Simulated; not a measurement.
# NaBeIr: one candidate of a structure search, part 2 of 3

Aim: relax a trial structure of NaBeIr and see where it ends.

DFT PBE, scalar-relativistic, plane waves, PAW. The steps go on from the part before.

**3. Coarse relaxation**

Changes to input.yaml since step 2:

```diff
@@ -22 +22,6 @@
   eigenvalues: true
+relax:
+  adjacent_minimum: "off"
+  f_tol: 0.04
+  max_steps: 70
+  cell: { stress_tol: 0.4 }
```

Started as:

```
$ dft run input.yaml --threads 1 --pin off --max-ram 2048MiB --backend cpu --events-out ev --progress --plain --runs-dir out
```

Standard output:

```text
Warning: RAYON_NUM_THREADS=1 ignored (pool sized by the plan → 1); use --threads N
Engine: dft, aarch64-unknown-linux-gnu
Pseudopotentials: kind: paw
Pseudopotential: Na, paw, valence charge 9, recommended cutoff 420 eV (normal), Na.paw
Pseudopotential: Be, paw, valence charge 2, recommended cutoff 420 eV (normal), Be.paw
Pseudopotential: Ir, paw, valence charge 17, recommended cutoff 420 eV (normal), Ir.paw
Functional definition: PBE
  parameter kappa = 0.804
  parameter beta = 0.06672455060314922
  exchange = pbe_x(kappa = kappa, mu = beta*pi^2/3)
  correlation = pbe_c(beta = beta)
Crystal: 3 atoms, lattice volume = 41.209 Å³
Basis set: ecut = 420 eV, 805 PW (Γ), exchange–correlation on 48×48×60 points (8 copies of the dense FFT grid, shifted against one another)
Bands: 18, of which v1, the nominal top of the filled ones, is band 14 counted from 1 (13 counted from 0)
Symmetry: 16 space group operations
Space group: P4/mmm (ITA 123), of the structure as read, at distance tolerance 3.5e-5 Å
k-points: 30 of 144
Non-local potential: Na, projectors of the file, l = 0: 3, l = 1: 2, l = 2: 1
Non-local potential: Be, projectors of the file, l = 0: 2, l = 1: 2, l = 2: 1
Non-local potential: Ir, projectors of the file, l = 0: 3, l = 1: 2, l = 2: 2, l = 3: 1
PAW form: soft (Blöchl's): semilocal exchange-correlation on the pseudo side does not see the compensation charge
PAW one-centre angular grid: Na, 110 points (default); XC on 64 Gauss nodes
PAW one-centre angular grid: Be, 110 points (default); XC on 64 Gauss nodes
PAW one-centre angular grid: Ir, 590 points (default); XC on 64 Gauss nodes
Initial density: superposition of atomic densities (neutral atoms: chi_scale 0, normalization atom), corrected by the library's trained network
Initial wavefunctions: pseudopotential atomic-orbital guess
Functional: x = pbe(κ = 0.804, μ = 0.2195149727645171), c = pbe(β = 0.06672455060314922)
SCF iter   1: F=—  HF=-13511.069298 eV  |F-HF|=—  |Δ(HF+E_count)|=         —  Δρ=8.49e-3  dr2=3.26e-2  ethr=1.77e-3  ⟨swp⟩=5.5  Hψ=2527  notcnv=0
preconditioner: auto → Kerker (q_TF=auto, 2.558 Å⁻¹)  [metal: Δε(μ)=0.009 eV  Ē_g=13.388 eV  σ=0.100 eV  W_gap=0.05  n_scr=14 (ndim 8)  ℏωp=24.5 eV  f_vac=0.000  D(μ)=2.86/eV (n_scr^D=28)]
SCF iter   2: F=—  HF=-13511.066204 eV  |F-HF|=—  |Δ(HF+E_count)|=   3.09e-3  Δρ=4.93e-3  dr2=5.71e-3  ethr=1.16e-4  ⟨swp⟩=1.0  Hψ=780  notcnv=0
SCF iter   3: F=—  HF=-13511.065258 eV  |F-HF|=—  |Δ(HF+E_count)|=   9.46e-4  Δρ=1.04e-3  dr2=5.86e-4  ethr=2.04e-5  ⟨swp⟩=1.0  Hψ=538  notcnv=0
SCF iter   4: F=—  HF=-13511.065190 eV  |F-HF|=—  |Δ(HF+E_count)|=   6.86e-5  Δρ=2.61e-4  dr2=1.85e-5  ethr=2.09e-6  ⟨swp⟩=1.1  Hψ=548  notcnv=0
SCF iter   5: F=—  HF=-13511.065131 eV  |F-HF|=—  |Δ(HF+E_count)|=   5.90e-5  Δρ=6.45e-5  dr2=1.40e-6  ethr=6.60e-8  ⟨swp⟩=2.2  Hψ=782  notcnv=0
SCF iter   6: F=—  HF=-13511.065130 eV  |F-HF|=—  |Δ(HF+E_count)|=   4.80e-7  Δρ=2.32e-5  dr2=2.15e-7  ethr=5.00e-9  ⟨swp⟩=2.0  Hψ=761  notcnv=0
SCF iter   7: F=-13511.065130 eV  HF=-13511.065130 eV  |F-HF|=1.55e-8  |Δ(HF+E_count)|=   2.97e-8  Δρ=5.83e-6  dr2=2.49e-8  ethr=3.57e-10  ⟨swp⟩=4.4  Hψ=1729  notcnv=0
SCF 1 converged in 7 iterations: F = -13511.065130 eV  dr2 = 2.49e-8
relax step   1: F+E_penalty+E_count = -13511.06513028 eV  Δ(F+E_penalty+E_count) = +0.000e0 eV  max|allowed force component| = 1.254e-29 eV/Å  Δτ_max = 0.0000 Å  P = +16.354 GPa  Ω = 41.209 Å³  (7 SCF iters, dr2 threshold 1.00e-7 eV, accepted)
Crystal: 3 atoms, lattice volume = 46.170 Å³
Basis set: ecut = 420 eV, 901 PW (Γ), exchange–correlation on 48×48×60 points (8 copies of the dense FFT grid, shifted against one another)
Initial density: handed on by an earlier stage of this run
Initial wavefunctions: those handed on with the density
iter 1 solved again at ethr=1.38e-3 eV; its pass at ethr=3.10e-3 eV (dr2=3.87e-1 eV) is discarded
SCF iter   1: F=—  HF=-13511.438177 eV  |F-HF|=—  |Δ(HF+E_count)|=         —  Δρ=2.16e-2  dr2=3.88e-1  ethr=1.38e-3  ⟨swp⟩=1.0  Hψ=2966  notcnv=0
preconditioner: auto → Kerker (q_TF=auto, 2.510 Å⁻¹)  [metal: Δε(μ)=0.047 eV  Ē_g=12.932 eV  σ=0.100 eV  W_gap=0.26  n_scr=14 (ndim 8)  ℏωp=23.2 eV  f_vac=0.000  D(μ)=2.00/eV (n_scr^D=18)]
SCF iter   2: F=—  HF=-13511.391221 eV  |F-HF|=—  |Δ(HF+E_count)|=   4.70e-2  Δρ=7.21e-3  dr2=5.23e-2  ethr=1.38e-3  ⟨swp⟩=1.0  Hψ=540  notcnv=0
SCF iter   3: F=—  HF=-13511.385112 eV  |F-HF|=—  |Δ(HF+E_count)|=   6.11e-3  Δρ=2.69e-3  dr2=1.51e-3  ethr=1.87e-4  ⟨swp⟩=1.1  Hψ=568  notcnv=0
SCF iter   4: F=—  HF=-13511.384939 eV  |F-HF|=—  |Δ(HF+E_count)|=   1.73e-4  Δρ=8.54e-4  dr2=5.71e-4  ethr=5.39e-6  ⟨swp⟩=2.1  Hψ=1021  notcnv=0
SCF iter   5: F=—  HF=-13511.384874 eV  |F-HF|=—  |Δ(HF+E_count)|=   6.50e-5  Δρ=1.86e-4  dr2=2.15e-5  ethr=2.04e-6  ⟨swp⟩=1.1  Hψ=542  notcnv=0
SCF iter   6: F=—  HF=-13511.384808 eV  |F-HF|=—  |Δ(HF+E_count)|=   6.62e-5  Δρ=1.49e-4  dr2=1.51e-5  ethr=7.69e-8  ⟨swp⟩=2.2  Hψ=900  notcnv=0
SCF iter   7: F=—  HF=-13511.384807 eV  |F-HF|=—  |Δ(HF+E_count)|=   9.96e-7  Δρ=5.04e-5  dr2=1.65e-6  ethr=5.38e-8  ⟨swp⟩=1.1  Hψ=544  notcnv=0
SCF iter   8: F=-13511.384806 eV  HF=-13511.384806 eV  |F-HF|=2.85e-8  |Δ(HF+E_count)|=   1.91e-7  Δρ=9.18e-6  dr2=4.41e-8  ethr=1.07e-9  ⟨swp⟩=4.1  Hψ=1652  notcnv=0
SCF 2 converged in 8 iterations: F = -13511.384806 eV  dr2 = 4.41e-8
relax step   2: F+E_penalty+E_count = -13511.38480641 eV  Δ(F+E_penalty+E_count) = -3.197e-1 eV  max|allowed force component| = 4.257e-30 eV/Å  Δτ_max = 0.0000 Å  P = +5.367 GPa  Ω = 46.170 Å³  energy of the carried Pulay correction = -1.064e-3 eV  (8 SCF iters, dr2 threshold 3.00e-7 eV, accepted)
Crystal: 3 atoms, lattice volume = 49.654 Å³
Basis set: ecut = 420 eV, 961 PW (Γ), exchange–correlation on 48×48×60 points (8 copies of the dense FFT grid, shifted against one another)
iter 1 solved again at ethr=7.59e-4 eV; its pass at ethr=3.10e-3 eV (dr2=2.12e-1 eV) is discarded
SCF iter   1: F=—  HF=-13511.496236 eV  |F-HF|=—  |Δ(HF+E_count)|=         —  Δρ=1.55e-2  dr2=2.11e-1  ethr=7.59e-4  ⟨swp⟩=1.0  Hψ=2939  notcnv=0
preconditioner: auto → Kerker (q_TF=auto, 2.480 Å⁻¹)  [metal: Δε(μ)=0.034 eV  Ē_g=5.781 eV  σ=0.100 eV  W_gap=0.19  n_scr=14 (ndim 8)  ℏωp=18.3 eV  f_vac=0.000  D(μ)=2.01/eV (n_scr^D=18)]
SCF iter   2: F=—  HF=-13511.473474 eV  |F-HF|=—  |Δ(HF+E_count)|=   2.28e-2  Δρ=4.93e-3  dr2=2.70e-2  ethr=7.55e-4  ⟨swp⟩=1.0  Hψ=540  notcnv=0
SCF iter   3: F=—  HF=-13511.470670 eV  |F-HF|=—  |Δ(HF+E_count)|=   2.80e-3  Δρ=1.60e-3  dr2=1.29e-3  ethr=9.66e-5  ⟨swp⟩=1.0  Hψ=541  notcnv=0
SCF iter   4: F=—  HF=-13511.470484 eV  |F-HF|=—  |Δ(HF+E_count)|=   1.85e-4  Δρ=2.89e-4  dr2=6.42e-5  ethr=4.59e-6  ⟨swp⟩=2.1  Hψ=624  notcnv=0
SCF iter   5: F=—  HF=-13511.470472 eV  |F-HF|=—  |Δ(HF+E_count)|=   1.23e-5  Δρ=1.13e-4  dr2=6.88e-6  ethr=2.29e-7  ⟨swp⟩=1.8  Hψ=739  notcnv=0
SCF iter   6: F=—  HF=-13511.470470 eV  |F-HF|=—  |Δ(HF+E_count)|=   2.40e-6  Δρ=5.21e-5  dr2=1.43e-6  ethr=2.46e-8  ⟨swp⟩=2.0  Hψ=800  notcnv=0
SCF iter   7: F=-13511.470469 eV  HF=-13511.470470 eV  |F-HF|=9.36e-8  |Δ(HF+E_count)|=   2.25e-7  Δρ=1.94e-5  dr2=1.40e-7  ethr=1.07e-9  ⟨swp⟩=5.0  Hψ=2161  notcnv=0
SCF 3 converged in 7 iterations: F = -13511.470469 eV  dr2 = 1.40e-7
relax step   3: F+E_penalty+E_count = -13511.47046943 eV  Δ(F+E_penalty+E_count) = -8.566e-2 eV  max|allowed force component| = 4.503e-30 eV/Å  Δτ_max = 0.0000 Å  P = +1.350 GPa  Ω = 49.654 Å³  energy of the carried Pulay correction = -1.746e-3 eV  (7 SCF iters, dr2 threshold 3.00e-7 eV, accepted)
Crystal: 3 atoms, lattice volume = 51.970 Å³
Basis set: ecut = 420 eV, 993 PW (Γ), exchange–correlation on 48×48×60 points (8 copies of the dense FFT grid, shifted against one another)
iter 1 solved again at ethr=3.31e-4 eV; its pass at ethr=3.10e-3 eV (dr2=9.26e-2 eV) is discarded
SCF iter   1: F=—  HF=-13511.496267 eV  |F-HF|=—  |Δ(HF+E_count)|=         —  Δρ=1.02e-2  dr2=9.18e-2  ethr=3.31e-4  ⟨swp⟩=1.0  Hψ=2942  notcnv=0
preconditioner: auto → Kerker (q_TF=auto, 2.461 Å⁻¹)  [metal: Δε(μ)=0.016 eV  Ē_g=5.687 eV  σ=0.100 eV  W_gap=0.09  n_scr=14 (ndim 8)  ℏωp=17.8 eV  f_vac=0.000  D(μ)=1.79/eV (n_scr^D=14)]
SCF iter   2: F=—  HF=-13511.486425 eV  |F-HF|=—  |Δ(HF+E_count)|=   9.84e-3  Δρ=4.00e-3  dr2=1.81e-2  ethr=3.28e-4  ⟨swp⟩=1.0  Hψ=540  notcnv=0
SCF iter   3: F=—  HF=-13511.484246 eV  |F-HF|=—  |Δ(HF+E_count)|=   2.18e-3  Δρ=9.30e-4  dr2=7.40e-4  ethr=6.45e-5  ⟨swp⟩=1.1  Hψ=543  notcnv=0
SCF iter   4: F=—  HF=-13511.484133 eV  |F-HF|=—  |Δ(HF+E_count)|=   1.13e-4  Δρ=1.91e-4  dr2=2.30e-5  ethr=2.64e-6  ⟨swp⟩=2.0  Hψ=625  notcnv=0
SCF iter   5: F=—  HF=-13511.484198 eV  |F-HF|=—  |Δ(HF+E_count)|=   6.56e-5  Δρ=8.28e-5  dr2=5.59e-6  ethr=8.21e-8  ⟨swp⟩=2.0  Hψ=819  notcnv=0
SCF iter   6: F=—  HF=-13511.484196 eV  |F-HF|=—  |Δ(HF+E_count)|=   2.08e-6  Δρ=2.89e-5  dr2=5.04e-7  ethr=2.00e-8  ⟨swp⟩=2.1  Hψ=823  notcnv=0
SCF iter   7: F=-13511.484196 eV  HF=-13511.484196 eV  |F-HF|=4.47e-9  |Δ(HF+E_count)|=   4.71e-8  Δρ=8.02e-6  dr2=2.75e-8  ethr=1.07e-9  ⟨swp⟩=4.9  Hψ=1984  notcnv=0
SCF 4 converged in 7 iterations: F = -13511.484196 eV  dr2 = 2.75e-8
relax step   4: F+E_penalty+E_count = -13511.48419607 eV  Δ(F+E_penalty+E_count) = -1.373e-2 eV  max|allowed force component| = 4.142e-30 eV/Å  Δτ_max = 0.0000 Å  P = +0.070 GPa  Ω = 51.970 Å³  energy of the carried Pulay correction = -2.174e-3 eV  (7 SCF iters, dr2 threshold 3.00e-7 eV, accepted)
Crystal: 3 atoms, lattice volume = 51.626 Å³
Basis set: ecut = 420 eV, 969 PW (Γ), exchange–correlation on 48×48×60 points (8 copies of the dense FFT grid, shifted against one another)
iter 1 solved again at ethr=1.30e-5 eV; its pass at ethr=3.10e-3 eV (dr2=3.63e-3 eV) is discarded
SCF iter   1: F=—  HF=-13511.486179 eV  |F-HF|=—  |Δ(HF+E_count)|=         —  Δρ=2.05e-3  dr2=3.32e-3  ethr=1.30e-5  ⟨swp⟩=2.0  Hψ=2991  notcnv=0
preconditioner: auto → Kerker (q_TF=auto, 2.464 Å⁻¹)  [metal: Δε(μ)=0.008 eV  Ē_g=5.653 eV  σ=0.100 eV  W_gap=0.05  n_scr=14 (ndim 8)  ℏωp=17.9 eV  f_vac=0.000  D(μ)=2.50/eV (n_scr^D=26)]
SCF iter   2: F=—  HF=-13511.485830 eV  |F-HF|=—  |Δ(HF+E_count)|=   3.50e-4  Δρ=7.47e-4  dr2=5.92e-4  ethr=1.19e-5  ⟨swp⟩=1.0  Hψ=540  notcnv=0
SCF iter   3: F=—  HF=-13511.485755 eV  |F-HF|=—  |Δ(HF+E_count)|=   7.41e-5  Δρ=2.04e-4  dr2=4.55e-5  ethr=2.12e-6  ⟨swp⟩=1.1  Hψ=542  notcnv=0
SCF iter   4: F=—  HF=-13511.485804 eV  |F-HF|=—  |Δ(HF+E_count)|=   4.85e-5  Δρ=4.28e-5  dr2=1.62e-6  ethr=1.62e-7  ⟨swp⟩=1.8  Hψ=588  notcnv=0
iter 5 did not close the SCF: its close was put off for the readings that it lacked (scf_convergence_deferred on its scf_iter line)
SCF iter   5: F=-13511.485803 eV  HF=-13511.485803 eV  |F-HF|=2.16e-7  |Δ(HF+E_count)|=   4.91e-7  Δρ=1.89e-5  dr2=2.42e-7  ethr=5.80e-9  ⟨swp⟩=2.2  Hψ=852  notcnv=0
SCF iter   6: F=-13511.485803 eV  HF=-13511.485803 eV  |F-HF|=3.95e-9  |Δ(HF+E_count)|=   1.10e-7  Δρ=6.76e-6  dr2=2.11e-8  ethr=8.65e-10  ⟨swp⟩=2.5  Hψ=1964  notcnv=0
SCF 5 converged in 6 iterations: F = -13511.485803 eV  dr2 = 2.11e-8
relax step   5: F+E_penalty+E_count = -13511.48580337 eV  Δ(F+E_penalty+E_count) = -1.607e-3 eV  max|allowed force component| = 9.282e-29 eV/Å  Δτ_max = 0.0000 Å  P = +0.056 GPa  Ω = 51.626 Å³  energy of the carried Pulay correction = -2.111e-3 eV  (6 SCF iters, dr2 threshold 3.00e-7 eV, accepted)
Initial wavefunctions: pseudopotential atomic-orbital guess (no wavefunctions were taken with the density)
iter 1 solved again at ethr=1.82e-6 eV; its pass at ethr=3.10e-3 eV (dr2=5.10e-4 eV) is discarded
SCF iter   1: F=—  HF=-13511.491562 eV  |F-HF|=—  |Δ(HF+E_count)|=         —  Δρ=1.10e-3  dr2=5.32e-5  ethr=1.82e-6  ⟨swp⟩=2.6  Hψ=3738  notcnv=0
preconditioner: auto → Kerker (q_TF=auto, 2.464 Å⁻¹)  [metal: Δε(μ)=0.016 eV  Ē_g=5.646 eV  σ=0.100 eV  W_gap=0.09  n_scr=14 (ndim 8)  ℏωp=17.9 eV  f_vac=0.000  D(μ)=2.44/eV (n_scr^D=18)]
SCF iter   2: F=—  HF=-13511.493893 eV  |F-HF|=—  |Δ(HF+E_count)|=   2.33e-3  Δρ=5.55e-4  dr2=9.50e-6  ethr=1.90e-7  ⟨swp⟩=2.8  Hψ=911  notcnv=0
SCF iter   3: F=—  HF=-13511.494638 eV  |F-HF|=—  |Δ(HF+E_count)|=   7.44e-4  Δρ=7.59e-5  dr2=2.80e-7  ethr=3.39e-8  ⟨swp⟩=2.8  Hψ=910  notcnv=0
SCF iter   4: F=—  HF=-13511.494646 eV  |F-HF|=—  |Δ(HF+E_count)|=   7.83e-6  Δρ=9.65e-6  dr2=3.95e-8  ethr=9.99e-10  ⟨swp⟩=2.0  Hψ=752  notcnv=0
SCF iter   5: F=—  HF=-13511.494646 eV  |F-HF|=—  |Δ(HF+E_count)|=   4.07e-8  Δρ=2.07e-6  dr2=3.89e-9  ethr=1.41e-10  ⟨swp⟩=2.1  Hψ=646  notcnv=0
SCF iter   6: F=-13511.494646 eV  HF=-13511.494646 eV  |F-HF|=3.13e-10  |Δ(HF+E_count)|=   1.67e-9  Δρ=6.15e-7  dr2=5.02e-10  ethr=6.86e-12  ⟨swp⟩=4.0  Hψ=1649  notcnv=0
SCF 6 converged in 6 iterations: F = -13511.494646 eV  dr2 = 5.02e-10
relax step   6: F+E_penalty+E_count = -13511.49464557 eV  Δ(F+E_penalty+E_count) = -8.842e-3 eV  max|allowed force component| = 2.623e-29 eV/Å  Δτ_max = 0.0000 Å  P = +0.458 GPa  Ω = 51.626 Å³  stress off target by 5.55e-1 GPa  SCF on the basis re-selected at this cell (its energy is not comparable with the rows above)  (6 SCF iters)
basis re-selected at this cell: Δ(F+E_penalty+E_count) = -8.842e-3 eV, ΔP = +0.402 GPa vs the last step (what re-selecting the basis moved, of the pressure what is left beyond the Pulay correction that the steps carried, after the strain that the cell walked since its last selection, with what the two solves' SCF thresholds leave and, on support functions, any second-order correction that the steps lacked; it is no measure of the basis error at this ecutwfc). This SCF's stress stands 5.55e-1 GPa from its target on what of the cell is left free (relax.cell.stress_tol is 4.00e-1 GPa) and its largest allowed force component is 2.62e-29 eV/Å (relax.f_tol is 4.00e-2 eV/Å): not within both, so this SCF does not close the relaxation
Crystal: 3 atoms, lattice volume = 52.231 Å³
iter 1 solved again at ethr=1.42e-5 eV; its pass at ethr=3.10e-3 eV (dr2=3.98e-3 eV) is discarded
SCF iter   1: F=—  HF=-13511.496217 eV  |F-HF|=—  |Δ(HF+E_count)|=         —  Δρ=2.07e-3  dr2=4.09e-3  ethr=1.42e-5  ⟨swp⟩=1.3  Hψ=2828  notcnv=0
preconditioner: auto → Kerker (q_TF=auto, 2.459 Å⁻¹)  [metal: Δε(μ)=0.047 eV  Ē_g=5.618 eV  σ=0.100 eV  W_gap=0.26  n_scr=14 (ndim 8)  ℏωp=17.8 eV  f_vac=0.000  D(μ)=2.32/eV (n_scr^D=18)]
SCF iter   2: F=—  HF=-13511.495757 eV  |F-HF|=—  |Δ(HF+E_count)|=   4.60e-4  Δρ=7.41e-4  dr2=6.61e-4  ethr=1.42e-5  ⟨swp⟩=1.0  Hψ=540  notcnv=0
SCF iter   3: F=—  HF=-13511.495674 eV  |F-HF|=—  |Δ(HF+E_count)|=   8.29e-5  Δρ=1.99e-4  dr2=3.13e-5  ethr=2.36e-6  ⟨swp⟩=1.1  Hψ=542  notcnv=0
SCF iter   4: F=—  HF=-13511.495733 eV  |F-HF|=—  |Δ(HF+E_count)|=   5.91e-5  Δρ=3.75e-5  dr2=1.06e-6  ethr=1.12e-7  ⟨swp⟩=1.9  Hψ=605  notcnv=0
iter 5 did not close the SCF: its close was put off for the readings that it lacked (scf_convergence_deferred on its scf_iter line)
SCF iter   5: F=-13511.495733 eV  HF=-13511.495733 eV  |F-HF|=1.58e-7  |Δ(HF+E_count)|=   2.40e-7  Δρ=1.70e-5  dr2=2.17e-7  ethr=3.79e-9  ⟨swp⟩=2.0  Hψ=799  notcnv=0
SCF iter   6: F=-13511.495733 eV  HF=-13511.495733 eV  |F-HF|=6.69e-10  |Δ(HF+E_count)|=   8.30e-8  Δρ=5.70e-6  dr2=2.00e-8  ethr=7.73e-10  ⟨swp⟩=2.7  Hψ=1974  notcnv=0
SCF 7 converged in 6 iterations: F = -13511.495733 eV  dr2 = 2.00e-8
relax step   7: F+E_penalty+E_count = -13511.49573276 eV  Δ(F+E_penalty+E_count) = -1.087e-3 eV  max|allowed force component| = 1.315e-31 eV/Å  Δτ_max = 0.0000 Å  P = +0.038 GPa  Ω = 52.231 Å³  energy of the carried Pulay correction = -1.030e-4 eV  (6 SCF iters, dr2 threshold 3.00e-7 eV, accepted)
iter 1 solved again at ethr=1.30e-6 eV; its pass at ethr=3.10e-3 eV (dr2=3.65e-4 eV) is discarded
SCF iter   1: F=—  HF=-13511.495389 eV  |F-HF|=—  |Δ(HF+E_count)|=         —  Δρ=2.56e-4  dr2=8.95e-7  ethr=1.30e-6  ⟨swp⟩=2.4  Hψ=3698  notcnv=0
eigensolver tolerance schedule: the retry pair's looser diagonalisation over-reported the residual by 406.94 of it (diagonalisation noise at 0.21 of the residual, at the tolerance the schedule requests for it); recorded, not acted on — ethr = c·dr2/N_el stays at c = 1.0e-1
preconditioner: auto → Kerker (q_TF=auto, 2.459 Å⁻¹)  [metal: Δε(μ)=0.027 eV  Ē_g=5.608 eV  σ=0.100 eV  W_gap=0.15  n_scr=14 (ndim 8)  ℏωp=17.8 eV  f_vac=0.000  D(μ)=2.42/eV (n_scr^D=18)]
SCF iter   2: F=—  HF=-13511.495731 eV  |F-HF|=—  |Δ(HF+E_count)|=   3.41e-4  Δρ=1.30e-4  dr2=2.11e-7  ethr=3.20e-9  ⟨swp⟩=2.0  Hψ=879  notcnv=0
SCF iter   3: F=—  HF=-13511.495820 eV  |F-HF|=—  |Δ(HF+E_count)|=   8.95e-5  Δρ=1.40e-5  dr2=6.78e-9  ethr=7.54e-10  ⟨swp⟩=2.6  Hψ=883  notcnv=0
iter 4 did not close the SCF: its close was put off for the readings that it lacked (scf_convergence_deferred on its scf_iter line)
SCF iter   4: F=-13511.495821 eV  HF=-13511.495821 eV  |F-HF|=1.82e-10  |Δ(HF+E_count)|=   9.79e-7  Δρ=1.38e-6  dr2=1.47e-9  ethr=2.42e-11  ⟨swp⟩=2.1  Hψ=750  notcnv=0
iter 5 did not close the SCF: its close was put off for the readings that it lacked (scf_convergence_deferred on its scf_iter line)
SCF iter   5: F=-13511.495821 eV  HF=-13511.495821 eV  |F-HF|=1.71e-10  |Δ(HF+E_count)|=  2.95e-10  Δρ=6.37e-7  dr2=3.77e-10  ethr=5.24e-12  ⟨swp⟩=1.0  Hψ=540  notcnv=0
SCF iter   6: F=-13511.495821 eV  HF=-13511.495821 eV  |F-HF|=1.46e-11  |Δ(HF+E_count)|=  9.09e-12  Δρ=2.61e-7  dr2=5.33e-11  ethr=1.35e-12  ⟨swp⟩=2.0  Hψ=1553  notcnv=0
SCF 8 converged in 6 iterations: F = -13511.495821 eV  dr2 = 5.33e-11
relax step   8: F+E_penalty+E_count = -13511.49582098 eV  Δ(F+E_penalty+E_count) = -8.822e-5 eV  max|allowed force component| = 4.372e-30 eV/Å  Δτ_max = 0.0000 Å  P = +0.033 GPa  Ω = 52.231 Å³  stress off target by 9.87e-2 GPa  SCF on the basis re-selected at this cell (its energy is not comparable with the rows above)  (6 SCF iters)
basis re-selected at this cell: Δ(F+E_penalty+E_count) = -8.822e-5 eV, ΔP = -0.006 GPa vs the last step (what re-selecting the basis moved, of the pressure what is left beyond the Pulay correction that the steps carried, after the strain that the cell walked since its last selection, with what the two solves' SCF thresholds leave and, on support functions, any second-order correction that the steps lacked; it is no measure of the basis error at this ecutwfc). This SCF's stress stands 9.87e-2 GPa from its target on what of the cell is left free (relax.cell.stress_tol is 4.00e-1 GPa) and its largest allowed force component is 4.37e-30 eV/Å (relax.f_tol is 4.00e-2 eV/Å): within both
SCF converged after 6 iterations
Free energy (F): -13511.495821 eV
Harris-Foulkes:  -13511.495821 eV  (|F-HF|=1.46e-11)
Internal energy: -13511.483714 eV  (E = F + TS)
E sigma→0 (E₀):  -13511.489768 eV
Entropy (-TS):   -0.012107 eV (-4.036 meV/atom)
Fermi energy:    7.943035 eV
--- Per-component energies (eV) ---
  E_band       = -505.308498
  E_kinetic    = 762.142685
  E_local      = -3189.280379  (includes V_loc(G=0)·N_el)
  E_nonlocal   = 197.061743
  E_hartree    = 1182.691553
  E_xc         = -323.364131
  E_vxc        = -366.320770  (∫ρ·V_xc dr)
  E_paw        = -9547.062642  (= ΣΔE_a)
  E_vpaw       = -274.295131  (= ΣTr[D̂ρ^β])
  E_aug_tail   = 0.000021  (compensation charges beyond the density's cutoff)
  E_ewald      = -2593.672564
  E_smearing   = -0.012107  (= −TS)
  E_closure    = 0.000000  (closes the sum)
  Σ components = -13511.495821   (vs F -13511.495821, Δ=0.00e0)
--- Forces (eV/Å), atoms counted from 1 ---
  atom   1  Na    -0.00000000     0.00000000     0.00000000
  atom   2  Be    -0.00000000    -0.00000000     0.00000000
  atom   3  Ir     0.00000000     0.00000000     0.00000000
  max |Σ_I F_I| component: 7.00e-30 eV/Å
--- Stress (GPa, compression-positive) ---
        0.098229       0.000000       0.000000
        0.000000       0.098229       0.000000
        0.000000       0.000000      -0.098745
  P = ⅓ Tr σ = 0.0326 GPa (0.326 kbar)
--- Band table (eV; the first three rows and the last of 30) ---
  k-point 0: bands = ["-82.6915", "-42.8914", "-39.8430", "-39.5019", "-39.5019", "-14.8536", "-14.8536", "-14.7570", "1.6870", "5.4853", "6.3762", "7.1741", "7.1741", "8.0602", "9.6332", "11.8277", "11.8277", "14.0408"]
  k-point 1: bands = ["-82.6916", "-42.8914", "-39.8402", "-39.5018", "-39.5018", "-14.8536", "-14.8536", "-14.7613", "2.2734", "5.4380", "6.4418", "6.7388", "6.7388", "7.0236", "8.0749", "13.1190", "13.1190", "16.1561"]
  k-point 2: bands = ["-82.6917", "-42.8914", "-39.8374", "-39.5017", "-39.5017", "-14.8536", "-14.8536", "-14.7657", "3.7084", "4.4789", "5.3926", "6.4012", "6.4012", "6.5099", "8.0896", "15.1136", "15.1136", "15.6746"]
  k-point 29: bands = ["-82.6910", "-42.8881", "-39.8348", "-39.5175", "-39.5175", "-14.8931", "-14.8931", "-14.7556", "4.5358", "5.1735", "5.1735", "6.4972", "8.0542", "8.5655", "10.4095", "11.5241", "11.5241", "12.4903"]
--- Relaxed structure (6 steps of the walk, 6 accepted, 2 SCFs on fresh bases) ---
  F+E_penalty+E_count = -13511.49582098 eV   max|allowed force component| = 4.372e-30 eV/Å   (the final SCF, on the basis selected at the relaxed cell)
  cell:  # Å, volume = 52.2306 Å³
    - [3.545887134949426, 8.901127114619025e-34, 0.0]
    - [8.901127114619025e-34, 3.545887134949426, 0.0]
    - [0.0, 0.0, 4.154081290987919]
  atoms:
    - { symbol: Na, position: [0.5, 0.5, 0.4999999999999999] }
    - { symbol: Be, position: [1.193867458011156e-35, 8.247110729682327e-37, 0.4999999999999999] }
    - { symbol: Ir, position: [1.0171436566608205e-35, 5.890793378344519e-37, 0.0] }
```

It took 15 s on 1 thread of Arm Neoverse V1, shared host; peak memory 0.31 GiB.

Step by step:

| step | energy from step 1 (eV/cell) | largest force component (eV/Å) | pressure (GPa) | volume (Å³) |
| --- | --- | --- | --- | --- |
| 1 | 0.0000 | 0.0000 | 16.35 | 41.21 |
| 2 | -0.3197 | 0.0000 | 5.37 | 46.17 |
| 3 | -0.4053 | 0.0000 | 1.35 | 49.65 |
| 4 | -0.4191 | 0.0000 | 0.07 | 51.97 |
| 5 | -0.4207 | 0.0000 | 0.06 | 51.63 |
| 6 | -0.4295 | 0.0000 | 0.46 | 51.63 |
| 7 | -0.4306 | 0.0000 | 0.04 | 52.23 |
| 8 | -0.4307 | 0.0000 | 0.03 | 52.23 |

Step 1 is the start. Steps 6, 8 each repeat the geometry before them on a plane-wave basis chosen anew, so the energy can jump there without any move.

|  | before | after | change |
| --- | --- | --- | --- |
| a (Å) | 3.193 | 3.546 | +11.1 % |
| b (Å) | 3.193 | 3.546 | +11.1 % |
| c (Å) | 4.043 | 4.154 | +2.8 % |
| volume (Å³/atom) | 13.74 | 17.41 | +26.7 % |
| shortest distance (Å) | 2.021 | 2.077 | +2.8 % |
| space group (0.01 Å) | P4/mmm | P4/mmm | same |

The run keeps the 16 symmetry operations of the start, so it could not have lowered the symmetry.

(Continued in part 3 of 3.)
